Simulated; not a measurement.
# WC: magnetic order and moments

Aim, for WC: find which magnetic order is lowest.

Computed with an electronic-structure code (DFT r2SCAN, scalar-relativistic, plane waves, PAW, unless a step's input says otherwise).

2 further runs of the same task are left out: 2 set aside as unsound or not needed.

### Step 1. Starting point

Symmetry: F-43m, No. 216, cubic system. Conventional cell: a = 4.678 Å, b = 4.678 Å, c = 4.678 Å, α = 90.00°, β = 90.00°, γ = 90.00°. W (site symmetry -43m) is surrounded by 4 C at 2.03 Å. C (site symmetry -43m) has 4 W at 2.03 Å in its first shell of neighbours.

Structure file:

```
CELL_PARAMETERS angstrom
0.00000 2.33910 2.33910
2.33910 0.00000 2.33910
2.33910 2.33910 0.00000
ATOMIC_POSITIONS crystal
W 0.00000 0.00000 0.00000
C 0.25000 0.25000 0.25000
```

It is the result of an earlier relaxation at this level (volume 12.80 Å³/atom; gap on the mesh: none (metal)).

This is a hypothetical structure, made by putting the elements on a prototype's sites.

### Step 2. Start: large parallel starting moments

input.yaml reads:

```yaml
crystal:
  lattice:
    - [0.0, 2.3391035504, 2.3391035504]
    - [2.3391035504, 0.0, 2.3391035504]
    - [2.3391035504, 2.3391035504, 0.0]
  atoms:
    - { symbol: W, position: [0.0, 0.0, 0.0], spin: 2.5 }
    - { symbol: C, position: [0.25, 0.25, 0.25] }
basis:
  ecutwfc: 500
kpoints:
  mp_grid: { grid: [16, 16, 16] }
hamiltonian:
  xc: r2scan
scf:
  occupations: { method: gaussian, width: 0.1 }
  lower_state_search: "off"
output:
  forces: true
  stress: true
  eigenvalues: true
  populations: true
  write_density: true
  write_potential: true
  elf: true
  volumetric_format: npy
magnetization:
  spin_polarized: true
```

On the command line:

```sh
$ dft run input.yaml --threads 1 --pin off --max-ram 2560MiB --backend cpu --events-out ev --progress --plain --runs-dir out
```

Output (excerpt; [...] marks lines left out):

```text
Warning: RAYON_NUM_THREADS=1 ignored (pool sized by the plan → 1); use --threads N
[...]
Pseudopotentials: kind: paw
Pseudopotential: W, paw, valence charge 14, recommended cutoff 500 eV (meta_gga), W.paw
Pseudopotential: C, paw, valence charge 4, recommended cutoff 500 eV (meta_gga), C.paw
Functional definition: r2SCAN
[...]
Crystal: 2 atoms, lattice volume = 25.596 Å³
Basis set: ecut = 500 eV, 645 PW (Γ), exchange–correlation on 100×100×100 points (64 copies of the dense FFT grid, shifted against one another)
Bands: 15, of which v1, the nominal top of the filled ones, is band 9 counted from 1 (8 counted from 0)
Symmetry: 24 space group operations
Space group: F-43m (ITA 216), of the structure as read, at distance tolerance 2.9e-5 Å
Magnetic group: BNS 216.74 (UNI 1576), of the structure as read, at distance tolerance 2.9e-5 Å
k-points: 145 of 4096 (time reversal used)
[...]
Starting moments: Σ|m| = 2.5 μB on 1 of 2 sites
[...]
SCF iter   1: F=-10643.884301 eV  HF=-10648.837205 eV  |F-HF|=4.95e0  |Δ(HF+E_count)|=         —  Δρ=1.20e-1 (↑1.20e-1 ↓9.52e-2)  dr2=7.50e0  dr2_τ=3.56e-1  dr2_m=1.48e0  M=0.752 μB ∫|m|=0.877 μB  β_m=0.30  ethr=3.10e-3  ⟨swp⟩=5.2  Hψ=25791  notcnv=0
[...]
spin-set hold released at iteration 7 (site moments contracting): the magnetisation degrees of freedom join the quasi-Newton model from the next iteration; the mixer history was flushed
[...]
SCF iter  17: F=-10647.953837 eV  HF=-10647.953837 eV  |F-HF|=5.47e-9  |Δ(HF+E_count)|=   2.58e-9  Δρ=4.14e-7 (↑4.14e-7 ↓3.79e-7)  dr2=4.24e-11  dr2_τ=2.43e-12  dr2_m=1.02e-11  M=-0.000 μB ∫|m|=0.000 μB  ethr=3.01e-12  ⟨swp⟩=5.0  Hψ=20172  notcnv=0
WARN: the starting moments were not kept: the SCF closed with an absolute magnetisation of 4.7e-5 μB, where they sum to 2.5 μB in size (1 site). That is at most 0.1 of that sum. Measured as dr2_m measures the in/out step, that magnetisation stands 5.2e-10 eV from none, at or under the [...]
this state was not tested for a lower state beside it, because the mixer in use, unlike msr1, does not test its closes by its own steps (another_mixer; see scf.mixing.algorithm and scf.lower_state_search)
SCF converged after 17 iterations
Magnetization: -0.0000 μB (9.0000 up, 9.0000 down)
Absolute magnetization: 0.0000 μB (∫|ρ↑−ρ↓|, with the PAW one-centre terms)
Spin contamination: 0.0000 ħ² per cell (⟨S²⟩ above its minimum at these occupations)
Per-site moments (μB) at R_I (Å): [(-2.1109065673878774e-5, 0.8356107774006193), (5.874978010645055e-6, 0.8356107774006193)]
Free energy (F): -10647.953837 eV
[...]
E sigma→0 (E₀):  -10647.951317 eV
Entropy (-TS):   -0.005040 eV (-2.520 meV/atom)
Fermi energy:    16.764875 eV
[...]
--- Forces (eV/Å), atoms counted from 1 ---
  atom   1  W      0.00000000    -0.00000000    -0.00000000
  atom   2  C     -0.00000000     0.00000000     0.00000000
[...]
--- Stress (GPa, compression-positive) ---
        0.023085      -0.000000      -0.000000
       -0.000000       0.023085      -0.000000
       -0.000000       0.000000       0.023085
  P = ⅓ Tr σ = 0.0231 GPa (0.231 kbar)
--- Band table (eV; the first three rows and the last of 290) ---
  k-point 0 ↑: bands = ["-59.9370", "-23.4577", "-23.4577", "-23.4577", "2.0811", "10.6772", "10.6772", "10.6772", "16.7391", "16.7391", "19.6002", "24.7469", "24.7469", "24.7469", "31.6613"]
[...]
--- Löwdin populations: 2 sites ---
  site symbol       q [e]    m [muB]
     0      W     13.1124    -0.0000
     1      C      4.7985     0.0000
  spilling = 0.004949 (of n_electrons = 18.000000)
```

It took 1.9 min on 1 thread of Intel Xeon at 2.50GHz (Skylake/Cascade Lake), shared host; peak memory 0.51 GiB.

Per atom:

```
atom  Löwdin electrons
  W1             13.11
  C2              4.80
```

The maps below are laid out on this run's own conventional cell (a, b, c = 4.678, 4.678, 4.678 Å).

Density in a lattice plane of the grid's cell (edges 4.68 and 4.68 Å, at 0.000 of the third edge), which holds W.

Ten even steps from ' ' (0.05 e/Å³) to '@' (5.32 e/Å³):
```
%%@@@@**::..                          ..::**@@@@
%%%%**==..                              ..==**%%
====--....                              ....--==
......                                      ....
                                                
                    ..........                  
                ....--======--....              
                ..==**%%%%%%**==..              
              ..::**@@@@%%@@@@**::..            
              ..--##@@%%**%%@@##--..            
              ..::**@@@@%%@@@@**::..            
                ..==**%%%%%%**==..              
                ....--======--....              
                    ..........                  
                                                
......                                      ....
====--....                              ....--==
%%%%**==..                              ..==**%%
%%@@@@**::..                          ..::**@@@@
**%%@@##--..                          ..--##@@%%
```
Columns run along the first of these edges and rows up along the second, over one cell in 24 and 20 even steps from the bottom left corner. Atoms in the plane (fractional): W at (0.00, 0.00), W at (0.50, 0.50).

ELF in the same plane.

Ten even steps from '0' (0.00) to '9' (0.71):
```
359962121100000112126995
899842233211011233224899
886433455321112355433468
433235676421112467653233
112357775321112357775321
112467653233433235676421
112355433468886433455321
011233224899899842233211
000112126995359962121100
000111137971017973111100
000112126995359962121100
011233224899899842233211
112355433468886433455321
112467653233433235676421
112357775321112357775321
433235676421112467653233
886433455321112355433468
899842233211011233224899
359962121100000112126995
017973111100000111137971
```
Columns run along the first of these edges and rows up along the second, over one cell in 24 and 20 even steps from the bottom left corner. Atoms in the plane (fractional): W at (0.00, 0.00), W at (0.50, 0.50).

Both are smooth fields of the valence electrons: close to the nuclei they are not physical.

Outside the cores ELF peaks at 0.78 in the shell around C, 0.7 Å from C.

This run gives -5323.9757 eV/atom at zero smearing, pressure 0.02 GPa and no gap on the mesh. The moments have vanished. The log warns that the starting moments were lost; that the state wasn't tested for a lower one.

### Step 3. Start: antiferromagnetic, doubled cell, propagation vector (0, 0, 1/2)

input.yaml reads:

```yaml
crystal:
  lattice:
    - [0.0, 2.3391035504, 2.3391035504]
    - [2.3391035504, 0.0, 2.3391035504]
    - [4.6782071008, 4.6782071008, 0.0]
  atoms:
    - { symbol: W, position: [1.0, 0.0, 0.0], spin: 1.0 }
    - { symbol: C, position: [0.25, 0.25, 0.125] }
    - { symbol: W, position: [1.0, 0.0, 0.5], spin: -1.0 }
    - { symbol: C, position: [0.25, 0.25, 0.625] }
basis:
  ecutwfc: 500
kpoints:
  mp_grid: { grid: [16, 16, 8] }
hamiltonian:
  xc: r2scan
scf:
  occupations: { method: gaussian, width: 0.1 }
  lower_state_search: "off"
output:
  forces: true
  stress: true
  eigenvalues: true
  populations: true
magnetization:
  spin_polarized: true
```

On the command line:

```sh
$ dft run input.yaml --threads 1 --pin off --max-ram 2560MiB --backend cpu --events-out ev --progress --plain --runs-dir out
```

Output (excerpt; [...] marks lines left out):

```text
Warning: RAYON_NUM_THREADS=1 ignored (pool sized by the plan → 1); use --threads N
[...]
[... 4 set-up lines as earlier in the session ...]
[...]
Crystal: 4 atoms, lattice volume = 51.193 Å³
Basis set: ecut = 500 eV, 1297 PW (Γ), exchange–correlation on 100×100×200 points (64 copies of the dense FFT grid, shifted against one another)
Bands: 23, of which v1, the nominal top of the filled ones, is band 18 counted from 1 (17 counted from 0)
Symmetry: 6 space group operations
Space group: R3m (ITA 160), of the structure as read, at distance tolerance 3.7e-5 Å
Magnetic group: BNS 160.68 (UNI 1298), of the structure as read, at distance tolerance 3.7e-5 Å
k-points: 213 of 2048 (time reversal used)
[...]
Starting moments: Σ|m| = 2 μB on 2 of 4 sites
Starting magnetic order: antiferromagnet; a translation exchanges its spin sublattices: spin-degenerate at every k-point
[...]
WARN: the starting moments were not kept: the SCF closed with an absolute magnetisation of 6.1e-6 μB, where they sum to 2 μB in size (2 sites). That is at most 0.1 of that sum. Measured as dr2_m measures the in/out step, that magnetisation stands 4.0e-12 eV from none, at or under the [...]
Per-site moments (μB) at R_I (Å): [(-4.816003049397066e-7, 0.8356107774006191), (-8.013287476965338e-7, 0.8356107774006193), (4.81600304939707e-7, 0.8356107774006193), (8.01328747696534e-7, 0.8356107774006191)]
Free energy (F): -21295.907673 eV
[...]
E sigma→0 (E₀):  -21295.902633 eV
Entropy (-TS):   -0.010079 eV (-2.520 meV/atom)
Fermi energy:    16.764874 eV
[...]
--- Forces (eV/Å), atoms counted from 1 ---
  atom   1  W      0.00000021     0.00000021    -0.00000021
  atom   2  C     -0.00000088    -0.00000088     0.00000088
  atom   3  W      0.00000021     0.00000021    -0.00000021
  atom   4  C     -0.00000088    -0.00000088     0.00000088
[...]
--- Stress (GPa, compression-positive) ---
        0.023091       0.000004      -0.000004
        0.000004       0.023091      -0.000004
       -0.000004      -0.000004       0.023091
  P = ⅓ Tr σ = 0.0231 GPa (0.231 kbar)
--- Band table (eV; the first three rows and the last of 426) ---
[... band rows left out ...]
[...]
--- Löwdin populations: 4 sites ---
  site symbol       q [e]    m [muB]
     0      W     13.1124    -0.0000
     1      C      4.7985    -0.0000
     2      W     13.1124     0.0000
     3      C      4.7985     0.0000
  spilling = 0.004949 (of n_electrons = 36.000000)
```

Run time: 4 min. Hardware: 1 thread of Intel Xeon at 2.50GHz (Skylake/Cascade Lake), shared host; peak memory 0.8 GiB.

This run gives -5323.9757 eV/atom at zero smearing, pressure 0.02 GPa and no gap on the mesh. The moments have vanished. The log warns that the starting moments were lost; that the state wasn't tested for a lower one.

### Step 4. Which state is lowest

All runs keep the base geometry. A propagation vector, in units of the reciprocal vectors, doubles the cell. Energies are extrapolated to zero smearing. The moments by site are integrated in spheres around the atoms, sized by the neighbour distance.

```
                                                          start                    ends  energy above the lowest (meV/atom)  site moments (μB)  gap on the mesh (eV)  pressure (GPa)  CPU time
                                                        no spin  non-magnetic (imposed)                                0.00               none                 metal             0.0      73 s
                                large parallel starting moments            non-magnetic                                0.00     none over 0.05                 metal             0.0   1.8 min
antiferromagnetic, doubled cell, propagation vector (0, 0, 1/2)            non-magnetic                                0.00     none over 0.05                 metal             0.0   3.9 min
```

### Step 5. Outcome

| quantity | value |
| --- | --- |
| magnetic state | non-magnetic from all starts in the table |

What this shows: No start in the table keeps a moment. The runs treat W without spin-orbit coupling.
